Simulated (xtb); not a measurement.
**C2H7BFSe− (SMILES [BH3-]C(F)[Se]C) at GFN0-xTB**

Aim: a structure relaxation of C2H7BFSe−. 

The results are computed with xtb 6.7.1.

4 further runs of the same task are left out: 4 set aside as unsound or not needed.

## 1. Starting point

The species is C2H7BFSe− (12 atoms), meant as a singlet with charge -1. SMILES: `[BH3-]C(F)[Se]C`. All atoms were displaced at random from a relaxed shape. The run starts from this shape.

Bond lengths: B1–C2 1.614 Å, C2–F3 1.428 Å, C2–Se4 1.879 Å, Se4–C5 1.948 Å, B1–H6 1.243 Å, B1–H7 1.140 Å, B1–H8 1.264 Å, C2–H9 1.213 Å, C5–H10 1.136 Å, C5–H11 1.048 Å, C5–H12 1.089 Å. Some angles: B1–C2–F3 125.1°, B1–C2–Se4 119.2°, F3–C2–Se4 109.1°, C2–Se4–C5 93.3°, B1–C2–H9 99.9°, F3–C2–H9 99.1°, Se4–C2–H9 96.2°, C2–B1–H6 108.7°, C2–B1–H7 114.7°, C2–B1–H8 106.9°.

## 2. A structure relaxation at GFN0-xTB

Contents of input.xyz:

```xyz
12

B     -1.14214000    -0.14605000     0.95329000
C      0.31564000    -0.80916000     0.74998000
F      0.55602000    -2.16109000     0.35942000
Se     1.73745000     0.26582000     0.15643000
C      0.78397000     0.83631000    -1.44404000
H     -1.79092000    -0.84739000     1.74915000
H     -1.12731000     0.92451000     1.34593000
H     -1.74603000    -0.24263000    -0.15256000
H      0.67658000    -0.87634000     1.90580000
H      1.19281000     1.84442000    -1.77159000
H     -0.22151000     0.99068000    -1.19192000
H      0.86988000     0.10932000    -2.25001000
```

Started as:

```
$ xtb input.xyz --chrg -1 --gfn 0 --opt normal > run.log
```

Standard output:

```text
* xtb version 6.7.1
   ID    Z sym.   atoms
    1    5 B      1
    2    6 C      2, 5
    3    9 F      3
    4   34 Se     4
    5    1 H      6-12

           -------------------------------------------------
          |                Calculation Setup                |
           -------------------------------------------------

          program call               : xtb input.xyz --chrg -1 --gfn 0 --opt normal
          coordinate file            : input.xyz
          omp threads                :                     1

           -------------------------------------------------
          |                 G F N 0 - x T B                 |
           -------------------------------------------------

      * Hamiltonian:
        H0-scaling (s, p, d)           2.000000    2.486800    2.270000
        zeta-weighting                 1.000000
      * Dispersion:
        s8                             2.850000
        a1                             0.800000
        a2                             4.600000
        s9                             0.000000
      * Repulsion:
        kExp                           1.500000
        rExp                           1.000000
      * Coulomb:
        alpha                          0.000000
        third order                    atomic
        anisotropic                    false
      * Polar bond correction:
        rad-shift                      0.053700
        strength                      -0.012900
        en-exp                         3.484700
        en-scale                       0.509700

          ...................................................
          :                      SETUP                      :
          :.................................................:
          :  # basis functions                  40          :
          :  # atomic orbitals                  39          :
          :  # shells                           25          :
          :  # electrons                        32          :
          :  electronic temp.          300.0000000     K    :
          :  accuracy                    1.0000000          :
          :  -> integral cutoff          0.2500000E+02      :
          :  -> integral neglect         0.1000000E-07      :
          ...................................................
  Checking positiv definite overlap ...  done.

         #    Occupation            Energy/Eh            Energy/eV
      -------------------------------------------------------------
         1        2.0000           -0.8066591             -21.9503
       ...           ...                  ...                  ...
        10        2.0000           -0.4773385             -12.9890
        11        2.0000           -0.4703364             -12.7985
        12        2.0000           -0.4607502             -12.5377
[... 8 lines of this table left out ...]
        21                         -0.1129244              -3.0728
       ...                                ...                  ...
        39                          0.5749400              15.6449
      -------------------------------------------------------------
                  HL-Gap            0.1409908 Eh            3.8366 eV
             Fermi-level            0.0000000 Eh            0.0000 eV

 EHT (total)                   0 d,  0 h,  0 min,  0.004 sec
 EHT setup                      ...        0 min,  0.000 sec (  2.020%)
 Coordination number            ...        0 min,  0.000 sec (  0.802%)
 EEQ model density              ...        0 min,  0.000 sec (  1.406%)
 D4 Dispersion                  ...        0 min,  0.000 sec (  3.404%)
 Integral evaluation            ...        0 min,  0.001 sec ( 26.880%)
 Cholesky factorization         ...        0 min,  0.000 sec (  1.102%)
 Zeroth order Hamiltonian       ...        0 min,  0.000 sec ( 10.547%)
 Gradient calculation           ...        0 min,  0.002 sec ( 50.532%)

         :::::::::::::::::::::::::::::::::::::::::::::::::::::
         ::                     SUMMARY                     ::
         :::::::::::::::::::::::::::::::::::::::::::::::::::::
         :: total energy             -17.986479522455 Eh    ::
         :: gradient norm              0.136156840666 Eh/a0 ::
         :: HOMO-LUMO gap              3.836554033082 eV    ::
         ::.................................................::
         :: H0 energy                -16.905101114530 Eh    ::
         :: repulsion energy           0.133359460956 Eh    ::
         :: electrostat energy        -1.185870662321 Eh    ::
         :: -> Gsolv                   0.000000000000 Eh    ::
         ::    -> Gsasa                0.000000000000 Eh    ::
         ::    -> Gshift               0.000000000000 Eh    ::
         :: dispersion energy         -0.003603435953 Eh    ::
         :: short-range corr.         -0.025263770607 Eh    ::
         :: add. restraining           0.000000000000 Eh    ::
         :: total charge              -1.000000000000 e     ::
         :::::::::::::::::::::::::::::::::::::::::::::::::::::

[... 26 lines left out ...]
          :   energy convergence         0.5000000E-05 Eh   :
          :   grad. convergence          0.1000000E-02 Eh/α :
[... 20 lines left out ...]
 * total energy  :   -17.9864795 Eh     change        0.0000000E+00 Eh
[... 8 lines left out ...]
 * total energy  :   -18.0087568 Eh     change       -0.2227725E-01 Eh
[... 8 lines left out ...]
 * total energy  :   -18.0124233 Eh     change       -0.3666552E-02 Eh
[... 8 lines left out ...]
 * total energy  :   -18.0135835 Eh     change       -0.1160184E-02 Eh
[... 8 lines left out ...]
 * total energy  :   -18.0137772 Eh     change       -0.1936818E-03 Eh
[... 8 lines left out ...]
 * total energy  :   -18.0138394 Eh     change       -0.6219479E-04 Eh
[... 8 lines left out ...]
 * total energy  :   -18.0138803 Eh     change       -0.4091152E-04 Eh
[... 8 lines left out ...]
 * total energy  :   -18.0139384 Eh     change       -0.5809015E-04 Eh
[... 8 lines left out ...]
 * total energy  :   -18.0140003 Eh     change       -0.6191840E-04 Eh
[... 8 lines left out ...]
 * total energy  :   -18.0140588 Eh     change       -0.5847469E-04 Eh
[... 8 lines left out ...]
 * total energy  :   -18.0141246 Eh     change       -0.6584937E-04 Eh
[... 8 lines left out ...]
 * total energy  :   -18.0141525 Eh     change       -0.2791234E-04 Eh
[... 8 lines left out ...]
 * total energy  :   -18.0141888 Eh     change       -0.3629481E-04 Eh
[... 8 lines left out ...]
 * total energy  :   -18.0142110 Eh     change       -0.2220402E-04 Eh
[... 8 lines left out ...]
 * total energy  :   -18.0142042 Eh     change        0.6814771E-05 Eh
[... 8 lines left out ...]
 * total energy  :   -18.0142381 Eh     change       -0.3386052E-04 Eh
[... 8 lines left out ...]
 * total energy  :   -18.0142473 Eh     change       -0.9188425E-05 Eh
[... 8 lines left out ...]
 * total energy  :   -18.0142599 Eh     change       -0.1259783E-04 Eh
[... 8 lines left out ...]
 * total energy  :   -18.0142800 Eh     change       -0.2008516E-04 Eh
[... 8 lines left out ...]
 * total energy  :   -18.0142943 Eh     change       -0.1436447E-04 Eh
[... 19 lines left out ...]
 * total energy  :   -18.0143254 Eh     change       -0.3108927E-04 Eh
[... 8 lines left out ...]
 * total energy  :   -18.0143367 Eh     change       -0.1127420E-04 Eh
[... 8 lines left out ...]
 * total energy  :   -18.0143430 Eh     change       -0.6341061E-05 Eh
[... 8 lines left out ...]
 * total energy  :   -18.0143485 Eh     change       -0.5460850E-05 Eh
[... 8 lines left out ...]
 * total energy  :   -18.0143549 Eh     change       -0.6445449E-05 Eh
[... 8 lines left out ...]
 * total energy  :   -18.0143580 Eh     change       -0.3040545E-05 Eh
[... 4 lines left out ...]
   *** GEOMETRY OPTIMIZATION CONVERGED AFTER 26 ITERATIONS ***
[... 2 lines left out ...]
 total energy gain   :        -0.0278784 Eh      -17.4940 kcal/mol
[... 15 lines left out ...]
 final structure:
[... 36 lines left out ...]
          |                Final Singlepoint                |
[... 31 lines left out ...]
 EHT (total)                   0 d,  0 h,  0 min,  0.004 sec
 EHT setup                      ...        0 min,  0.000 sec (  1.150%)
 Coordination number            ...        0 min,  0.000 sec (  0.527%)
 EEQ model density              ...        0 min,  0.000 sec (  1.080%)
 D4 Dispersion                  ...        0 min,  0.000 sec (  4.568%)
 Integral evaluation            ...        0 min,  0.001 sec ( 28.053%)
 Cholesky factorization         ...        0 min,  0.000 sec (  0.835%)
 Zeroth order Hamiltonian       ...        0 min,  0.000 sec (  9.317%)
 Gradient calculation           ...        0 min,  0.002 sec ( 50.643%)

         :::::::::::::::::::::::::::::::::::::::::::::::::::::
         ::                     SUMMARY                     ::
         :::::::::::::::::::::::::::::::::::::::::::::::::::::
         :: total energy             -18.014357969984 Eh    ::
         :: gradient norm              0.000608561237 Eh/a0 ::
         :: HOMO-LUMO gap              3.942330934607 eV    ::
         ::.................................................::
         :: H0 energy                -16.940400780207 Eh    ::
         :: repulsion energy           0.141260988089 Eh    ::
         :: electrostat energy        -1.185959229577 Eh    ::
         :: -> Gsolv                   0.000000000000 Eh    ::
         ::    -> Gsasa                0.000000000000 Eh    ::
         ::    -> Gshift               0.000000000000 Eh    ::
         :: dispersion energy         -0.003545212229 Eh    ::
         :: short-range corr.         -0.025713736060 Eh    ::
         :: add. restraining           0.000000000000 Eh    ::
         :: total charge              -1.000000000000 e     ::
         :::::::::::::::::::::::::::::::::::::::::::::::::::::

           -------------------------------------------------
          |                Property Printout                |
           -------------------------------------------------

    * Orbital Energies and Occupations

         #    Occupation            Energy/Eh            Energy/eV
      -------------------------------------------------------------
         1        2.0000           -0.8116217             -22.0854
       ...           ...                  ...                  ...
         4        2.0000           -0.5766282             -15.6909
         5        2.0000           -0.5454676             -14.8429
         6        2.0000           -0.5318638             -14.4728
[... 20 lines of this table left out ...]
        27                         -0.0059228              -0.1612
       ...                                ...                  ...
        39                          0.4839216              13.1682
      -------------------------------------------------------------
                  HL-Gap            0.1448780 Eh            3.9423 eV
             Fermi-level            0.0000000 Eh            0.0000 eV

     #   Z          covCN         q      C6AA      α(0)
     1   5 B        3.671    -0.269    42.616    10.458
     2   6 C        3.563     0.249    19.416     6.479
     3   9 F        0.803    -0.306    12.435     4.062
[... 8 lines of this table left out ...]
    12   1 H        0.925     0.022     2.703     2.571

 Mol. C6AA /au·bohr⁶  :       2251.864902
 Mol. C8AA /au·bohr⁸  :      78933.786277
 Mol. α(0) /au        :         75.236859

Wiberg/Mayer (AO) data.
largest (>0.10) Wiberg bond orders for each atom

 ---------------------------------------------------------------------------
     #   Z sym  total        # sym  WBO       # sym  WBO       # sym  WBO
 ---------------------------------------------------------------------------
     1   5 B    3.428 --     7 H    0.848     8 H    0.846     2 C    0.844
                             6 H    0.844
     2   6 C    3.717 --     4 Se   0.995     9 H    0.965     3 F    0.890
                             1 B    0.844
     3   9 F    1.000 --     2 C    0.890
     4  34 Se   2.156 --     5 C    1.027     2 C    0.995
     5   6 C    3.977 --     4 Se   1.027    12 H    0.974    11 H    0.974
                            10 H    0.971
     6   1 H    0.853 --     1 B    0.844
     7   1 H    0.851 --     1 B    0.848
     8   1 H    0.848 --     1 B    0.846
     9   1 H    1.015 --     2 C    0.965
    10   1 H    0.981 --     5 C    0.971
    11   1 H    0.984 --     5 C    0.974
    12   1 H    0.984 --     5 C    0.974
 ---------------------------------------------------------------------------

Topologies differ in total number of bonds
Writing topology from bond orders to xtbtopo.mol

 dipole moment from electron density (au)
     X       Y       Z
   1.2485   1.1440  -1.7099  total (Debye):    6.117

           -------------------------------------------------
          |                Geometry Summary                 |
           -------------------------------------------------

      molecular mass/u    :      139.8458768
   center of mass at/Å    :        1.0271156      -0.0923788       0.1315893
  moments of inertia/u·Å² :        0.1107969E+03   0.2377953E+03   0.2718474E+03
rotational constants/cm⁻¹ :        0.1521489E+00   0.7089135E-01   0.6201139E-01

 * 9 selected distances

     #   Z          #   Z                                           value/Å
     1   5 B        2   6 C                                       1.6201922 (max)
     2   6 C        3   9 F                                       1.3796158
     1   5 B        6   1 H                                       1.2070775
     1   5 B        7   1 H                                       1.2037360
     1   5 B        8   1 H                                       1.2027560
     2   6 C        9   1 H                                       1.0908767
     5   6 C       10   1 H                                       1.0917484
     5   6 C       11   1 H                                       1.0902924 (min)
     5   6 C       12   1 H                                       1.0903478

 * 4 distinct bonds (by element types)

   Z      Z             #   av. dist./Å        max./Å        min./Å
   1 H    5 B           3     1.2045231     1.2070775     1.2027560
   1 H    6 C           4     1.0908163     1.0917484     1.0902924
   5 B    6 C           1     1.6201922     1.6201922     1.6201922
   6 C    9 F           1     1.3796158     1.3796158     1.3796158

optimized geometry written to: xtbopt.xyz

           -------------------------------------------------
          | TOTAL ENERGY              -18.014357969984 Eh   |
          | GRADIENT NORM               0.000608561237 Eh/α |
          | HOMO-LUMO GAP               3.942330934607 eV   |
           -------------------------------------------------

------------------------------------------------------------------------
------------------------------------------------------------------------
 total:
 * wall-time:     0 d,  0 h,  0 min,  0.131 sec
 *  cpu-time:     0 d,  0 h,  0 min,  0.131 sec
 * ratio c/w:     0.999 speedup
 SCF:
 * wall-time:     0 d,  0 h,  0 min,  0.004 sec
 *  cpu-time:     0 d,  0 h,  0 min,  0.004 sec
 * ratio c/w:     0.985 speedup
 ANC optimizer:
 * wall-time:     0 d,  0 h,  0 min,  0.110 sec
 *  cpu-time:     0 d,  0 h,  0 min,  0.110 sec
 * ratio c/w:     1.000 speedup
```

Standard error:

```text
normal termination of xtb
```

Wall time 0.16 s (1 thread of Intel Xeon at 2.50GHz (Skylake/Cascade Lake), shared host).

Steps, from the record of the run:

```
step  energy from the first frame kept (eV)
   0                                 0.0000
   2                                -0.7060
   4                                -0.7428
   6                                -0.7456
   8                                -0.7489
  10                                -0.7523
  12                                -0.7540
  14                                -0.7544
  16                                -0.7556
  18                                -0.7565
  20                                -0.7577
  22                                -0.7582
  24                                -0.7585
  25                                -0.7586
```

After the run. Bond lengths: B1–C2 1.620 Å, C2–F3 1.380 Å, C2–Se4 1.977 Å, Se4–C5 1.950 Å, B1–H6 1.207 Å, B1–H7 1.204 Å, B1–H8 1.203 Å, C2–H9 1.091 Å, C5–H10 1.092 Å, C5–H11 1.090 Å, C5–H12 1.090 Å. Some angles: B1–C2–F3 109.3°, B1–C2–Se4 118.2°, F3–C2–Se4 108.6°, C2–Se4–C5 101.5°, B1–C2–H9 111.0°, F3–C2–H9 104.8°, Se4–C2–H9 103.9°, C2–B1–H6 107.4°, C2–B1–H7 108.7°, C2–B1–H8 110.8°.

## 3. Summary of results

Level: GFN0-xTB.

```
                      quantity         value
       total energy at the end  -18.01436 Eh
                   HOMO energy     -10.71 eV
                   LUMO energy      -6.76 eV
                 HOMO–LUMO gap       3.94 eV
             dispersion energy  -9.31 kJ/mol
mean polarisability (D4 model)    75.2 bohr³
```

What this shows: At the final geometry: Bond lengths: B1–C2 1.620 Å, C2–F3 1.380 Å, C2–Se4 1.977 Å, Se4–C5 1.950 Å, B1–H6 1.207 Å, B1–H7 1.204 Å, B1–H8 1.203 Å, C2–H9 1.091 Å, C5–H10 1.092 Å, C5–H11 1.090 Å, C5–H12 1.090 Å. Some angles: B1–C2–F3 109.3°, B1–C2–Se4 118.2°, F3–C2–Se4 108.6°, C2–Se4–C5 101.5°, B1–C2–H9 111.0°, F3–C2–H9 104.8°, Se4–C2–H9 103.9°, C2–B1–H6 107.4°, C2–B1–H7 108.7°, C2–B1–H8 110.8°. The optimisation took 26 steps and changed the energy by -0.759 eV.
